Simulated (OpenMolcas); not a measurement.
# SOGGA11/ANO-RCC-VDZP (DKH1) run of GeH3Br (SMILES [GeH3][Br]), part 2 of 2

OpenMolcas 26.06. The steps go on from the part before.

### Step 3. The doublet cation at the same level

File coord.xyz:

```xyz
5

Ge     0.135010     0.013270    -0.125310
Br    -1.515240    -0.149270     1.407440
H      0.126030     1.420170    -0.641380
H     -0.167870    -0.973790    -1.211440
H      1.422080    -0.310370     0.570690
```

File job.input:

```
>>> EXPORT MOLCAS_PRINT=2
&gateway
coord=coord.xyz
basis=ANO-RCC-VDZP
group=NoSym
&seward
relativistic=R01O00
expert
&scf
uhf
charge=1
spin=2
ksdft=2
1.0 GGA_X_SOGGA11
1.0 GGA_C_SOGGA11
prorbitals=1 1
```

Run with:

```console
$ export MOLCAS_MEM=1860
$ pymolcas job.input > job.log
```

What it wrote:

```text
--- Start Module: gateway ---

                                              &GATEWAY

                       available to each process: 1.9 GB of memory, 1 thread

++    Symmetry information:
      ---------------------

                    Character Table for C1

                             E
                    a        1  x, y, xy, Rz, z, xz, Ry, yz, Rx, I
--

++    Basis set information:
      ----------------------

      Basis set label: GE.ANO-RCC...5S4P2D.

      Electronic valence basis set:
      ------------------
      Associated Effective Charge  32.000000 au
      Associated Actual Charge     32.000000 au
      Nuclear Model: Point charge

      Shell  nPrim  nBasis  Cartesian Spherical Contaminant
         s      20       5        X
         p      17       4        X
         d      11       2                 X

      Basis set label: BR.ANO-RCC...5S4P2D.

      Electronic valence basis set:
      ------------------
      Associated Effective Charge  35.000000 au
      Associated Actual Charge     35.000000 au
      Nuclear Model: Point charge

      Shell  nPrim  nBasis  Cartesian Spherical Contaminant
         s      20       5        X
         p      17       4        X
         d      11       2                 X

      Basis set label: H.ANO-RCC...2S1P.

      Electronic valence basis set:
      ------------------
      Associated Effective Charge   1.000000 au
      Associated Actual Charge      1.000000 au
      Nuclear Model: Point charge

      Shell  nPrim  nBasis  Cartesian Spherical Contaminant
         s       8       2        X
         p       4       1        X
--

++    Molecular structure info:
      -------------------------

                    ************************************************
                    **** Cartesian Coordinates / bohr, angstrom ****
                    ************************************************

     Center  Label                x              y              z                     x              y              z
        1      GE1              0.255132       0.025077      -0.236802              0.135010       0.013270      -0.125310
        2      BR2             -2.863389      -0.282079       2.659676             -1.515240      -0.149270       1.407440
        3      H3               0.238162       2.683732      -1.212033              0.126030       1.420170      -0.641380
        4      H4              -0.317228      -1.840196      -2.289290             -0.167870      -0.973790      -1.211440
        5      H5               2.687342      -0.586514       1.078448              1.422080      -0.310370       0.570690

                    ***************************************
                    *    InterNuclear Distances / bohr    *
                    ***************************************

               1 GE1           2 BR2           3 H3            4 H4            5 H5
    1 GE1      0.000000
    2 BR2      4.267212        0.000000
    3 H3       2.831928        5.779774        0.000000
    4 H4       2.831881        5.779526        4.683468        0.000000
    5 H5       2.831884        5.779582        4.683940        4.684103        0.000000

                    *******************************************
                    *    InterNuclear Distances / angstrom    *
                    *******************************************

               1 GE1           2 BR2           3 H3            4 H4            5 H5
    1 GE1      0.000000
    2 BR2      2.258111        0.000000
    3 H3       1.498592        3.058525        0.000000
    4 H4       1.498567        3.058394        2.478385        0.000000
    5 H5       1.498569        3.058423        2.478634        2.478720        0.000000

                    **************************************
                    *    Valence Bond Angles / degree    *
                    **************************************
                          Atom centers                 Phi
                      3 H3       1 GE1      4 H4       111.57
                      3 H3       1 GE1      5 H5       111.58
                      4 H4       1 GE1      5 H5       111.59
--

            Nuclear Potential Energy            315.17374601 au

--- Stop Module: gateway /rc=_RC_ALL_IS_WELL_ ---

--- Start Module: seward ---

                                              &SEWARD

                       available to each process: 1.9 GB of memory, 1 thread

 ###############################################################################
 ###    WARNING:  EXPERT option is ON!                                       ###
 ###############################################################################
               SEWARD will generate:
                  Multipole Moment integrals up to order  2
                  Kinetic Energy integrals
                  Nuclear Attraction integrals (point charge)
                  One-Electron Hamiltonian integrals
                  Velocity integrals
                  Relativistic Douglas-Kroll-Hess integrals:
                    - Parametrization         : OPT
                    - DKH order of Hamiltonian: 1
                    - DKH order of Properties : 0
                         - multipole moment operators
                         - electric potential operators
                         - contact operators
                  Orbital angular momentum around ( -1.3120  -0.1293   1.2187 )
                  Velocity quadrupole around ( -1.3120  -0.1293   1.2187 )
                  Atomic mean-field integrals
                  Two-Electron Repulsion integrals

[... 33 lines left out ...]
      Nuclear repulsion energy =  315.17374601
[... 63 lines left out ...]
++ Convergence information
                               UHF [...]      iterations: Energy and convergence statistics
[... 90 lines left out ...]
       Convergence after  86 Iterations
[... 3 lines left out ...]
 *                                             SCF/KS-DFT Program, Final results                                             *
 *                                                       Final Results                                                       *
[... 81 lines left out ...]
--

++    Molecular charges:
      ------------------

      Mulliken charges per centre and basis function type
      ---------------------------------------------------

                            GE1                     BR2                     H3                      H4                      H5
                     alpha        beta       alpha        beta       alpha        beta       alpha        beta       alpha        beta
      1s           1.0000      1.0000      1.0000      1.0000      0.5665      0.4941      0.5110      0.3502      0.5715      0.5063
      2s           1.0001      1.0001      1.0000      1.0000     -0.0016     -0.0019     -0.0019      0.0011     -0.0015     -0.0022
      2px          1.0000      1.0000      1.0000      1.0000      0.0019      0.0016      0.0020      0.0019      0.0118      0.0117
[... 27 lines of this table left out ...]
      Charge            0.8893                  0.2112                 -0.0947                  0.1064                 -0.1121

      Total electronic charge=   69.000000

      Total            charge=    1.000000
--

++    Static properties:
      ------------------

      LoProp Charges per center

                   GE1      BR2      H3       H4       H5
      Nuclear     32.0000  35.0000   1.0000   1.0000   1.0000
      Electronic -31.5726 -34.6360  -0.9787  -0.8206  -0.9921

      Total        0.4274   0.3640   0.0213   0.1794   0.0079
--

++    Natural Bond Order analysis
      ---------------------------
      Based on LoProp computed density
      -------------------------------------------------------------------------------------
      Atom A       Atom B       Bond Order
      -------------------------------------------------------------------------------------
      NBO located      1.019 non-bonded electrons on atom GE1
      NBO located      1.012 non-bonded electrons on atom GE1
      NBO located      1.011 non-bonded electrons on atom GE1
      NBO located      0.998 non-bonded electrons on atom GE1
      NBO located      0.997 non-bonded electrons on atom GE1
      NBO located      0.997 non-bonded electrons on atom GE1
      NBO located      1.002 non-bonded electrons on atom GE1
      NBO located      1.001 non-bonded electrons on atom GE1
      NBO located      1.001 non-bonded electrons on atom GE1
      NBO located      1.000 non-bonded electrons on atom GE1
      NBO located      1.000 non-bonded electrons on atom GE1
      NBO located      1.000 non-bonded electrons on atom GE1
      NBO located      1.000 non-bonded electrons on atom GE1
      NBO located      1.000 non-bonded electrons on atom GE1
      NBO located      0.991 non-bonded electrons on atom BR2
      NBO located      1.000 non-bonded electrons on atom BR2
      NBO located      1.000 non-bonded electrons on atom BR2
      NBO located      1.000 non-bonded electrons on atom BR2
      NBO located      1.000 non-bonded electrons on atom BR2
      NBO located      1.000 non-bonded electrons on atom BR2
      NBO located      1.000 non-bonded electrons on atom BR2
      NBO located      1.000 non-bonded electrons on atom BR2
      NBO located      1.000 non-bonded electrons on atom BR2
      NBO located      1.000 non-bonded electrons on atom BR2
      NBO located      1.000 non-bonded electrons on atom BR2
      NBO located      1.000 non-bonded electrons on atom BR2
      NBO located      1.000 non-bonded electrons on atom BR2
      NBO located      1.000 non-bonded electrons on atom BR2
      The remaining    7.705 electrons are to be considered as diffuse
--

++    Molecular orbitals:
      -------------------

      Title: Natural orbitals

      Molecular orbitals for symmetry species 1: a

          Orbital            1         2         3         4         5         6         7         8         9        10
          Energy         -492.4364 -404.8535  -64.1789  -56.4403  -56.4388  -56.4359  -50.7883  -44.2937  -44.2877  -44.2887
          Occ. No.          2.0000    2.0000    2.0000    2.0000    2.0000    2.0000    2.0000    2.0000    2.0000    2.0000

          Orbital           11        12        13        14        15        16        17        18        19        20
          Energy           -8.9137   -6.2739   -5.9755   -5.1673   -6.1051   -5.0488   -4.4818   -5.7062   -3.2031   -2.6960
          Occ. No.          2.0000    2.0000    2.0000    2.0000    2.0000    2.0000    2.0000    2.0000    2.0000    2.0000

          Orbital           21        22        23        24        25        26        27        28        29        30
          Energy           -1.4621   -1.4593   -1.3792   -1.3843   -2.7488   -1.4366   -2.6850   -2.6224   -0.6668   -0.6281
          Occ. No.          2.0000    2.0000    2.0000    2.0000    2.0000    2.0000    2.0000    2.0000    2.0000    2.0000

          Orbital           31        32        33        34        35        36        37        38        39        40
          Energy           -0.5827   -0.9994   -0.5867   -0.6107   -0.5286   -0.0681   -0.0366    0.1027   -0.1472   -0.0127
          Occ. No.          2.0000    1.9999    1.9997    1.9996    1.0000    0.0004    0.0003    0.0001    0.0000    0.0000

          Orbital           41        42        43        44        45        46        47        48        49        50
          Energy            0.3581    0.1874    0.1309    0.8030    0.3956    0.5362    0.4420    0.9589    0.6511    0.2793
          Occ. No.          0.0000    0.0000    0.0000    0.0000    0.0000    0.0000    0.0000    0.0000    0.0000    0.0000

          Orbital           51        52        53        54        55        56        57        58        59        60
          Energy            0.3430    0.3564    1.9023    0.4716    0.5381    1.5901    0.5660    1.7699    0.6369    1.1391
          Occ. No.          0.0000    0.0000    0.0000    0.0000    0.0000    0.0000    0.0000    0.0000    0.0000    0.0000

          Orbital           61        62        63        64        65        66        67
          Energy            0.9217    1.2266    0.9642    0.8472    0.6015    0.8468    1.2278
          Occ. No.          0.0000    0.0000    0.0000    0.0000    0.0000    0.0000    0.0000

--

++    Molecular properties:
      ---------------------

      Charge (e):
                      =    1.0000
      Dipole Moment (debye):
      Origin of the operator (angstrom)=   -0.6943   -0.0684    0.6449
                   X=  7.6854E-01               Y= -6.9408E-01               Z= -1.9996E+00           Total=  2.2519E+00
      Center of Charge (angstrom)
                     X=   -0.53425219               Y=   -0.21291135               Z=    0.22859919
      Quadrupole Moment (debye*angstrom):
      Origin of the operator (angstrom)=   -0.6943   -0.0684    0.6449
                  XX= -2.8697E+01              XY=  7.1572E-01              XZ= -4.8663E+00              YY= -3.1966E+01
                  YZ=  1.7658E+00              ZZ= -2.6169E+01
      In traceless form (debye*angstrom)
                  XX=  3.7000E-01              XY=  1.0736E+00              XZ= -7.2995E+00              YY= -4.5324E+00
                  YZ=  2.6487E+00              ZZ=  4.1624E+00
--

--- Stop Module: scf /rc=_RC_ALL_IS_WELL_ ---
--- Module scf spent 38 seconds ---

.##################.
.# Happy landing! #.
.##################.

    Timing: Wall=46.02 User=40.47 System=5.47
```

It took 46 s on 1 thread of Intel Xeon Platinum 8488C (Sapphire Rapids), shared host; peak memory 0.45 GiB.

### Step 4. Results

This closing draws on all 2 parts.

At SOGGA11/ANO-RCC-VDZP (DKH1):

```
                                          quantity           value
                      singlet GeH3Br: total energy  -4719.10495 Eh
                     singlet GeH3Br: dipole moment          1.98 D
                       singlet GeH3Br: HOMO energy        -7.07 eV
                       singlet GeH3Br: LUMO energy        -1.25 eV
                     singlet GeH3Br: HOMO–LUMO gap         5.82 eV
                      doublet cation: total energy  -4718.71592 Eh
doublet cation: HOMO energy (highest over α and β)       -13.94 eV
 doublet cation: LUMO energy (lowest over α and β)       -13.73 eV
                              doublet cation: ⟨S²⟩           0.752
vertical ionisation energy (to the doublet cation)       10.586 eV
```

In words: Removing an electron at fixed nuclei costs 10.59 eV (1021 kJ/mol). The negative HOMO energy of the first species, 7.07 eV, lies 3.52 eV below that difference. Mulliken charges (singlet GeH3Br) run from -0.37 on Br2 to +0.81 on Ge1; they depend strongly on the basis. Mulliken charges (doublet cation) run from -0.11 on H5 to +0.89 on Ge1.
